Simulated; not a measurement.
**Monolayer HfO2 (1H type, a generated structure) with one Hf vacancy in a 2 × 2 cell: relaxation and tunnelling images**

Aim: relax monolayer HfO2 (1H type, a generated structure) with one Hf vacancy in a 2 × 2 cell, then simulate its STM images at several biases.

Computed with an electronic-structure code (DFT PBE+D3(BJ), scalar-relativistic, plane waves, PAW, unless a step's input says otherwise).

## Step 1: Starting point

The structure is hexagonal, space group P-6m2 (No. 187). Conventional cell: a = 3.084 Å, b = 3.084 Å, c = 19.895 Å, α = 90.00°, β = 90.00°, γ = 120.00°. Around Hf (site symmetry -6m2) lie 6 O at 2.29 Å. Around O (site symmetry 3m) lie 3 Hf at 2.29 Å.

As a file:

```cif
data_structure
_symmetry_space_group_name_H-M 'P 1'
_symmetry_Int_Tables_number 1
_cell_length_a 3.0836
_cell_length_b 3.0836
_cell_length_c 19.8950
_cell_angle_alpha 90.000
_cell_angle_beta 90.000
_cell_angle_gamma 120.000
_cell_volume 163.83
loop_
_atom_site_label
_atom_site_type_symbol
_atom_site_fract_x
_atom_site_fract_y
_atom_site_fract_z
_atom_site_occupancy
Hf1 Hf 0.00000 0.00000 0.50000 1
O1 O 0.33333 0.66667 0.57276 1
O2 O 0.33333 0.66667 0.42724 1
```

Free-standing sheet.

## Step 2: Relaxing the sheet and its cell in the plane

input.yaml

```yaml
crystal:
  lattice:
    - [3.08363, 0.0, 0.0]
    - [-1.541815, 2.67050192, 0.0]
    - [0.0, 0.0, 19.8949788703]
  atoms:
    - { symbol: Hf, position: [0.0, 0.0, 0.5] }
    - { symbol: O, position: [0.33333333, 0.66666667, 0.5727565204] }
    - { symbol: O, position: [0.33333333, 0.66666667, 0.4272434796] }
basis:
  ecutwfc: 420.0
  fft_grid_basis: typed
kpoints:
  mp_grid: { grid: [12, 12, 1] }
hamiltonian:
  xc: pbe
  dispersion: d3bj
  pseudopotentials: { kind: paw }
scf:
  occupations: { method: gaussian, width: 0.05 }
output:
  forces: true
  eigenvalues: true
  stress: true
efield:
  axis: 3
  dipole_correction: true
  ramp_width: 0.04
relax:
  adjacent_minimum: "off"
  f_tol: 0.02
  max_steps: 60
  cell: { fix: [c, alpha, beta], stress_tol: 0.05 }
```

On the command line:

```console
$ dft run input.yaml --threads 2 --pin off --max-ram 4423MiB --backend cpu --events-out ev --progress --plain --runs-dir out
```

The program printed:

```text
Warning: RAYON_NUM_THREADS=2 ignored (pool sized by the plan → 2); use --threads N
Engine: dft, x86_64-unknown-linux-gnu
Pseudopotentials: kind: paw
Pseudopotential: Hf, paw, valence charge 26, recommended cutoff 420 eV (normal), Hf.paw
Pseudopotential: O, paw, valence charge 6, recommended cutoff 420 eV (normal), O.paw
Functional definition: PBE
  parameter kappa = 0.804
  parameter beta = 0.06672455060314922
  exchange = pbe_x(kappa = kappa, mu = beta*pi^2/3)
  correlation = pbe_c(beta = beta)
Crystal: 3 atoms, lattice volume = 163.832 Å³
Basis set: ecut = 420 eV, 3175 PW (Γ), exchange–correlation on 48×48×270 points (8 copies of the dense FFT grid, shifted against one another)
Bands: 23, of which v1, the nominal top of the filled ones, is band 19 counted from 1 (18 counted from 0)
Symmetry: 6 space group operations
k-points: 19 of 144 (time reversal used)
Non-local potential: Hf, projectors of the file, l = 0: 3, l = 1: 2, l = 2: 2, l = 3: 3
Non-local potential: O, projectors of the file, l = 0: 2, l = 1: 2, l = 2: 1
PAW form: soft (Blöchl's): semilocal exchange-correlation on the pseudo side does not see the compensation charge
PAW one-centre angular grid: Hf, 590 points (default); XC on 64 Gauss nodes
PAW one-centre angular grid: O, 110 points (default); XC on 64 Gauss nodes
Initial density: superposition of atomic densities (neutral atoms: chi_scale 0, normalization atom), corrected by the library's trained network
Initial wavefunctions: pseudopotential atomic-orbital guess
Functional: x = pbe(κ = 0.804, μ = 0.2195149727645171), c = pbe(β = 0.06672455060314922)
SCF iter   1: F=—  HF=-16858.087690 eV  |F-HF|=—  |Δ(HF+E_count)|=         —  Δρ=2.83e-3  dr2=1.11e-2  ethr=1.77e-3  p=0.000 e·Å  D=2.20e-13 V/Å  ΔV_dip=-0.00 eV  dr2_dipole=2.62e-8  V_vac-E_F(+/−)=8.46/8.46 eV  ⟨swp⟩=7.4  Hψ=2190  notcnv=0
efield: sawtooth ramp at fractional position 0.9800 (placed from the atoms, in the widest stretch of the axis that holds none; the zero of the levels goes with the place), width 0.0400; the density the first Hamiltonian is built on has a dipole p = 0.000 e·Å; the dipole correction subtracts the counter field D = 2.20e-13 V/Å, which shifts the + side's vacuum level by -0.00 eV against the − side's; the planar-averaged density in the ramp window peaks in size at 1.1e-5 e/Å³
preconditioner: auto → none  [insulator: Δε(μ)=1.867 eV  Ē_g=16.670 eV  σ=0.050 eV  W_gap=1.00  n_scr=12 (ndim 8)  ℏωp=17.4 eV  f_vac=0.732  D(μ)=0.00/eV (n_scr^D=0)  ε∞_Penn≈2.1]
SCF iter   2: F=—  HF=-16858.086929 eV  |F-HF|=—  |Δ(HF+E_count)|=   7.60e-4  Δρ=1.39e-3  dr2=2.61e-3  ethr=2.91e-5  p=0.000 e·Å  D=1.20e-4 V/Å  ΔV_dip=-0.00 eV  dr2_dipole=7.20e-7  V_vac-E_F(+/−)=8.35/8.36 eV  ⟨swp⟩=2.0  Hψ=992  notcnv=0
SCF iter   3: F=—  HF=-16858.088465 eV  |F-HF|=—  |Δ(HF+E_count)|=   1.54e-3  Δρ=1.85e-3  dr2=7.71e-3  ethr=6.86e-6  p=-0.001 e·Å  D=-5.77e-4 V/Å  ΔV_dip=0.01 eV  dr2_dipole=2.49e-5  V_vac-E_F(+/−)=8.40/8.39 eV  ⟨swp⟩=3.0  Hψ=776  notcnv=0  recentre
SCF iter   4: F=—  HF=-16858.087563 eV  |F-HF|=—  |Δ(HF+E_count)|=   9.02e-4  Δρ=4.93e-4  dr2=5.58e-4  ethr=6.86e-6  p=0.001 e·Å  D=8.81e-4 V/Å  ΔV_dip=-0.02 eV  dr2_dipole=5.64e-5  V_vac-E_F(+/−)=8.36/8.38 eV  ⟨swp⟩=2.4  Hψ=719  notcnv=0
SCF iter   5: F=—  HF=-16858.088032 eV  |F-HF|=—  |Δ(HF+E_count)|=   4.69e-4  Δρ=9.93e-4  dr2=4.20e-3  ethr=1.47e-6  p=-0.003 e·Å  D=-3.11e-3 V/Å  ΔV_dip=0.06 eV  dr2_dipole=6.88e-4  V_vac-E_F(+/−)=8.41/8.35 eV  ⟨swp⟩=3.2  Hψ=782  notcnv=0  recentre
SCF iter   6: F=—  HF=-16858.087664 eV  |F-HF|=—  |Δ(HF+E_count)|=   3.68e-4  Δρ=2.01e-4  dr2=7.93e-5  ethr=1.47e-6  p=0.000 e·Å  D=3.44e-4 V/Å  ΔV_dip=-0.01 eV  dr2_dipole=8.19e-6  V_vac-E_F(+/−)=8.38/8.38 eV  ⟨swp⟩=2.0  Hψ=568  notcnv=0
SCF iter   7: F=—  HF=-16858.087718 eV  |F-HF|=—  |Δ(HF+E_count)|=   5.35e-5  Δρ=5.27e-5  dr2=4.86e-6  ethr=2.09e-7  p=0.000 e·Å  D=9.29e-5 V/Å  ΔV_dip=-0.00 eV  dr2_dipole=4.11e-7  V_vac-E_F(+/−)=8.38/8.39 eV  ⟨swp⟩=2.0  Hψ=521  notcnv=0
SCF iter   8: F=—  HF=-16858.087719 eV  |F-HF|=—  |Δ(HF+E_count)|=   1.05e-6  Δρ=1.50e-5  dr2=3.10e-7  ethr=1.28e-8  p=0.000 e·Å  D=1.53e-5 V/Å  ΔV_dip=-0.00 eV  dr2_dipole=1.44e-8  V_vac-E_F(+/−)=8.38/8.39 eV  ⟨swp⟩=2.1  Hψ=649  notcnv=0
SCF iter   9: F=-16858.087719 eV  HF=-16858.087719 eV  |F-HF|=2.47e-9  |Δ(HF+E_count)|=   1.02e-8  Δρ=2.28e-6  dr2=4.45e-9  ethr=2.63e-10  p=0.000 e·Å  D=8.67e-6 V/Å  ΔV_dip=-0.00 eV  dr2_dipole=1.91e-11  V_vac-E_F(+/−)=8.38/8.38 eV  ⟨swp⟩=8.0  Hψ=2281  notcnv=0
SCF 1 converged in 9 iterations: F = -16858.087719 eV  dr2 = 4.45e-9
relax step   1: F+E_penalty+E_count = -16858.08771866 eV  Δ(F+E_penalty+E_count) = +0.000e0 eV  max|allowed force component| = 5.037e0 eV/Å  Δτ_max = 0.0000 Å  P = -5.311 GPa  Ω = 163.832 Å³  fix = [c, alpha, beta]  reactions: c -14.256 GPa  (9 SCF iters, dr2 threshold 1.00e-7 eV, accepted)
[... 17 lines left out ...]
relax step   2: F+E_penalty+E_count = -16859.51963865 eV  Δ(F+E_penalty+E_count) = -1.432e0 eV  max|allowed force component| = 2.024e0 eV/Å  Δτ_max = 0.1949 Å  P = -1.860 GPa  Ω = 164.797 Å³  energy of the carried Pulay correction = -9.567e-4 eV  fix = [c, alpha, beta]  reactions: c -4.963 GPa  (9 SCF iters, dr2 threshold 3.00e-7 eV, accepted)
[... 14 lines left out ...]
relax step   3: F+E_penalty+E_count = -16859.63961664 eV  Δ(F+E_penalty+E_count) = -1.200e-1 eV  max|allowed force component| = 1.362e0 eV/Å  Δτ_max = 0.1311 Å  P = +1.625 GPa  Ω = 165.620 Å³  energy of the carried Pulay correction = -1.769e-3 eV  fix = [c, alpha, beta]  reactions: c +2.927 GPa  (8 SCF iters, dr2 threshold 3.00e-7 eV, accepted)
[... 14 lines left out ...]
relax step   4: F+E_penalty+E_count = -16859.69666974 eV  Δ(F+E_penalty+E_count) = -5.705e-2 eV  max|allowed force component| = 1.888e-1 eV/Å  Δτ_max = 0.0500 Å  P = -0.453 GPa  Ω = 167.352 Å³  energy of the carried Pulay correction = -3.463e-3 eV  fix = [c, alpha, beta]  reactions: c -0.469 GPa  (8 SCF iters, dr2 threshold 3.00e-7 eV, accepted)
[... 12 lines left out ...]
relax step   5: F+E_penalty+E_count = -16859.70011356 eV  Δ(F+E_penalty+E_count) = -3.444e-3 eV  max|allowed force component| = 2.843e-2 eV/Å  Δτ_max = 0.0041 Å  P = +0.031 GPa  Ω = 166.128 Å³  energy of the carried Pulay correction = -2.267e-3 eV  fix = [c, alpha, beta]  reactions: c -0.100 GPa  (7 SCF iters, dr2 threshold 3.00e-7 eV, accepted)
[... 10 lines left out ...]
relax step   6: F+E_penalty+E_count = -16859.69995220 eV  Δ(F+E_penalty+E_count) = +1.614e-4 eV  max|allowed force component| = 2.731e-3 eV/Å  Δτ_max = 0.0016 Å  P = -0.013 GPa  Ω = 166.421 Å³  energy of the carried Pulay correction = -2.555e-3 eV  fix = [c, alpha, beta]  reactions: c -0.032 GPa  (5 SCF iters, dr2 threshold 5.05e-8 eV, accepted)
[... 12 lines left out ...]
relax step   7: F+E_penalty+E_count = -16859.70289093 eV  Δ(F+E_penalty+E_count) = -2.939e-3 eV  max|allowed force component| = 3.085e-3 eV/Å  Δτ_max = 0.0000 Å  P = +0.029 GPa  Ω = 166.421 Å³  fix = [c, alpha, beta]  reactions: c +0.006 GPa  stress off target by 4.00e-2 GPa on what of the cell is left free  SCF on the basis re-selected at this cell (its energy is not comparable with the rows above)  (8 SCF iters)
basis re-selected at this cell: Δ(F+E_penalty+E_count) = -2.939e-3 eV, ΔP = +0.041 GPa vs the last step (what re-selecting the basis moved, of the pressure what is left beyond the Pulay correction that the steps carried, after the strain that the cell walked since its last selection, with what the two solves' SCF thresholds leave and, on support functions, any second-order correction that the steps lacked; it is no measure of the basis error at this ecutwfc). This SCF's stress stands 4.00e-2 GPa from its target on what of the cell is left free (relax.cell.stress_tol is 5.00e-2 GPa) and its largest allowed force component is 3.08e-3 eV/Å (relax.f_tol is 2.00e-2 eV/Å): within both
SCF converged after 8 iterations
Free energy (F): -16859.702891 eV
Harris-Foulkes:  -16859.702891 eV  (|F-HF|=3.57e-9)
Internal energy: -16859.702891 eV  (E = F + TS)
E sigma→0 (E₀):  -16859.702891 eV
Fermi energy:    -2.451533 eV
Dipole field:    D = 0.000004 V/Å  (p = 0.000003 e·Å, saw-weighted, corrected)
Work function:   Φ+ = 7.1521 eV   Φ− = 7.1521 eV
Levels:          The Fermi level and band energies are counted from a zero that moves with the ramp; work functions are not
--- Per-component energies (eV) ---
  E_band       = -680.340097
  E_kinetic    = 771.031399
  E_local      = -44064.590295  (includes V_loc(G=0)·N_el)
  E_nonlocal   = -1147.117897
  E_hartree    = 21430.811698
  E_xc         = -447.286254
  E_vxc        = -454.005980  (∫ρ·V_xc dr)
  E_paw        = -7243.253244  (= ΣΔE_a)
  E_vpaw       = 1352.714515  (= ΣTr[D̂ρ^β])
  E_aug_tail   = 0.004839  (compensation charges beyond the density's cutoff)
  E_efield     = 0.000000  (sawtooth field / dipole correction)
  E_vefield    = -0.000000  (∫n·V_field dr)
  E_ewald      = 13841.041464
  E_disp       = -0.344602  (pairwise vdW)
  E_smearing   = -0.000000  (= −TS)
  E_closure    = -0.000000  (closes the sum)
  Σ components = -16859.702891   (vs F -16859.702891, Δ=0.00e0)
--- Forces (eV/Å), atoms counted from 1 ---
  atom   1  Hf    -0.00000000    -0.00000000    -0.00013015
  atom   2  O     -0.00000000    -0.00000000     0.00308469
  atom   3  O     -0.00000000    -0.00000000    -0.00295465
  max |Σ_I F_I| component: 1.03e-7 eV/Å
--- Stress (GPa, compression-positive) ---
        0.039996       0.000000      -0.000000
        0.000000       0.039996      -0.000000
       -0.000000      -0.000000       0.005927
  P = ⅓ Tr σ = 0.0286 GPa (0.286 kbar)
--- Band table (eV; the first three rows and the last of 19) ---
  k-point 0: bands = ["-64.5022", "-33.2912", "-32.9039", "-32.9039", "-21.2663", "-19.2640", "-14.4115", "-14.3716", "-14.3716", "-14.3260", "-14.3026", "-14.3026", "-14.2945", "-7.8940", "-6.5551", "-6.5551", "-5.1849", "-5.1849", "-3.6854", "0.1565", "1.8850", "2.6535", "2.6535"]
  k-point 1: bands = ["-64.4982", "-33.2751", "-32.9771", "-32.9176", "-21.1751", "-19.3019", "-14.4073", "-14.3696", "-14.3680", "-14.3325", "-14.3062", "-14.3031", "-14.2917", "-7.7781", "-6.7492", "-6.4514", "-5.2918", "-5.2758", "-3.6261", "0.2706", "1.7482", "2.6934", "2.9556"]
  k-point 2: bands = ["-64.4874", "-33.2305", "-33.1714", "-32.9547", "-20.9347", "-19.4054", "-14.3970", "-14.3631", "-14.3581", "-14.3495", "-14.3144", "-14.3046", "-14.2851", "-7.5401", "-7.0843", "-6.1690", "-5.5429", "-5.5104", "-3.5354", "-0.0711", "2.4043", "2.7318", "2.8293"]
  k-point 18: bands = ["-64.4352", "-33.7079", "-33.4617", "-33.0105", "-19.8807", "-19.8785", "-14.4282", "-14.3633", "-14.3326", "-14.3285", "-14.3218", "-14.3153", "-14.2450", "-7.7891", "-6.7900", "-6.2499", "-6.0567", "-4.9221", "-3.7235", "-1.3413", "1.5590", "4.1723", "5.2678"]
--- Relaxed structure (6 steps of the walk, 6 accepted, 1 SCFs on fresh bases) ---
  F+E_penalty+E_count = -16859.70289093 eV   max|allowed force component| = 3.085e-3 eV/Å   (the final SCF, on the basis selected at the relaxed cell)
  cell:  # Å, volume = 166.4213 Å³
    - [3.1079026544417174, 1.447133526292849e-34, -8.1673009173630595e-84]
    - [-1.5539513272208587, 2.6915226512356165, -6.568876380002985e-84]
    - [-5.2693831313331604e-83, -7.936028614978091e-83, 19.8949788703]
  atoms:
    - { symbol: Hf, position: [3.7007503766478086e-17, 3.289549685743081e-17, 0.5000001451985306] }
    - { symbol: O, position: [0.3333333333333334, 0.6666666666666669, 0.5585921326703507] }
    - { symbol: O, position: [0.3333333333333334, 0.6666666666666669, 0.44140772213111845] }
```

It took 27 s on 2 threads of Intel Xeon Platinum 8259CL at 2.50GHz (Skylake/Cascade Lake), shared host; peak memory 0.5 GiB.

Step by step:

```
step  E - E(step 1) (eV/cell)  largest force component (eV/Å)
   1                   0.0000                          5.0368
   2                  -1.4319                          2.0244
   3                  -1.5519                          1.3624
   4                  -1.6090                          0.1888
   5                  -1.6124                          0.0284
   6                  -1.6122                          0.0027
   7                  -1.6152                          0.0031
```

Step 1 is the start. Step 7 repeats the geometry before it on a plane-wave basis chosen anew for that cell, so its energy need not be comparable with the rows above.

|  | before | after | change |
| --- | --- | --- | --- |
| a (Å) | 3.084 | 3.108 | +0.8 % |
| b (Å) | 3.084 | 3.108 | +0.8 % |
| γ (°) | 120.00 | 120.00 | +0.0 % |
| thickness between outer atoms (Å) | 2.895 | 2.331 | -19.5 % |

The cell repeats along c, and a dipole correction in the vacuum removes the field between the copies.

Read from this run: gap on the mesh 2.06 eV.

## Step 3: The cell for the images

Hf vacancy before relaxation. Its planes from the bottom up:

| plane | atoms per cell | height over the lowest (Å) |
| --- | --- | --- |
| 1 | O4 | 0.00 |
| 2 | Hf3 | 1.17 |
| 3 | O4 | 2.33 |

(Part 1 of 3 ends here.)
